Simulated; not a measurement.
# Zn2CdSeS2: what a guessed cell relaxes into

The task: take a trial cell of Zn2CdSeS2 to zero force and stress.

Computed with an electronic-structure code (DFT PBE, scalar-relativistic, plane waves, PAW, unless a step's input says otherwise).

### Step 1. The structure to begin with

The structure is tetragonal, space group P4/mmm (No. 123). The conventional cell has a = 4.135 Å, b = 4.135 Å, c = 7.494 Å, α = 90.00°, β = 90.00°, γ = 90.00°. Zn (site symmetry mmm) is surrounded by 2 Se at 2.07 Å and 4 S at 2.76 Å. Cd (site symmetry 4/mmm) has 8 S at 3.50 Å and 2 Se at 3.75 Å as nearest neighbours. Se (site symmetry 4/mmm) is surrounded by 4 Zn at 2.07 Å. S (site symmetry 4mm) has 4 Zn at 2.76 Å and 4 Cd at 3.50 Å as nearest neighbours.

Structure file:

```
CELL_PARAMETERS angstrom
4.13481 0.00000 0.00000
0.00000 4.13481 0.00000
0.00000 0.00000 7.49398
ATOMIC_POSITIONS crystal
Zn 0.00000 0.50000 0.00000
Zn 0.50000 0.00000 0.00000
Cd 0.50000 0.50000 0.50000
Se 0.50000 0.50000 0.00000
S 0.00000 0.00000 0.24300
S 0.00000 0.00000 0.75700
```

A structure generator made this guess: species swapped into a database cell of BaTi2As2O (P4/mmm, No. 123), with Cd on the Ba sites, Zn on the Ti sites, S on the As sites and Se on the O sites. Lengths come from tabulated atomic sizes and are only a guess.

### Step 2. The guess as it stands, on a coarse mesh

Input file input.yaml:

```yaml
crystal:
  lattice:
    - [4.13481455, 0.0, 0.0]
    - [0.0, 4.13481455, 0.0]
    - [0.0, 0.0, 7.4939782]
  atoms:
    - { symbol: Zn, position: [0.0, 0.5, 0.0] }
    - { symbol: Zn, position: [0.5, 0.0, 0.0] }
    - { symbol: Cd, position: [0.5, 0.5, 0.5] }
    - { symbol: Se, position: [0.5, 0.5, 0.0] }
    - { symbol: S, position: [0.0, 0.0, 0.24300499] }
    - { symbol: S, position: [0.0, 0.0, 0.75699501] }
basis:
  ecutwfc: 420
kpoints:
  mp_grid: { grid: [4, 4, 2] }
hamiltonian:
  xc: pbe
scf:
  occupations: { method: gaussian, width: 0.1 }
  lower_state_search: "off"
output:
  forces: true
  stress: true
  eigenvalues: true
```

Started as:

```console
$ dft run input.yaml --threads 1 --pin off --max-ram 2560MiB --backend cpu --events-out ev --progress --plain --runs-dir out
```

Log, shortened:

```text
Warning: RAYON_NUM_THREADS=1 ignored (pool sized by the plan → 1); use --threads N
[...]
Pseudopotentials: kind: paw
Pseudopotential: Zn, paw, valence charge 12, recommended cutoff 420 eV (normal), Zn.paw
Pseudopotential: Cd, paw, valence charge 20, recommended cutoff 420 eV (normal), Cd.paw
Pseudopotential: Se, paw, valence charge 16, recommended cutoff 420 eV (normal), Se.paw
Pseudopotential: S, paw, valence charge 6, recommended cutoff 420 eV (normal), S.paw
Functional definition: PBE
[...]
Crystal: 6 atoms, lattice volume = 128.122 Å³
Basis set: ecut = 420 eV, 2481 PW (Γ), exchange–correlation on 60×60×108 points (8 copies of the dense FFT grid, shifted against one another)
[...]
SCF converged after 9 iterations
Free energy (F): -22161.594878 eV
[...]
E sigma→0 (E₀):  -22161.581177 eV
Entropy (-TS):   -0.027403 eV (-4.567 meV/atom)
Fermi energy:    7.407879 eV
[...]
--- Forces (eV/Å), atoms counted from 1 ---
  atom   1  Zn     0.00000000     0.00000000     0.00000000
  atom   2  Zn     0.00000000     0.00000000     0.00000000
  atom   3  Cd     0.00000000     0.00000000     0.00000000
  atom   4  Se     0.00000000     0.00000000     0.00000000
  atom   5  S      0.00000000     0.00000000     0.55944012
  atom   6  S      0.00000000     0.00000000    -0.55944012
[...]
--- Stress (GPa, compression-positive) ---
       25.630347       0.000000       0.000000
        0.000000      25.630347       0.000000
        0.000000       0.000000      -3.131430
  P = ⅓ Tr σ = 16.0431 GPa (160.431 kbar)
--- Band table (eV; the first three rows and the last of 12) ---
[...]
```

Run time: 4.7 s. Hardware: 1 thread of Arm Neoverse V2, shared host; peak memory 0.42 GiB.

Read-out: pressure 16.0 GPa, largest force 0.56 eV/Å, gap on this mesh none (metal). A cheap, loose relaxation comes first.

[end of part 1 of 3]
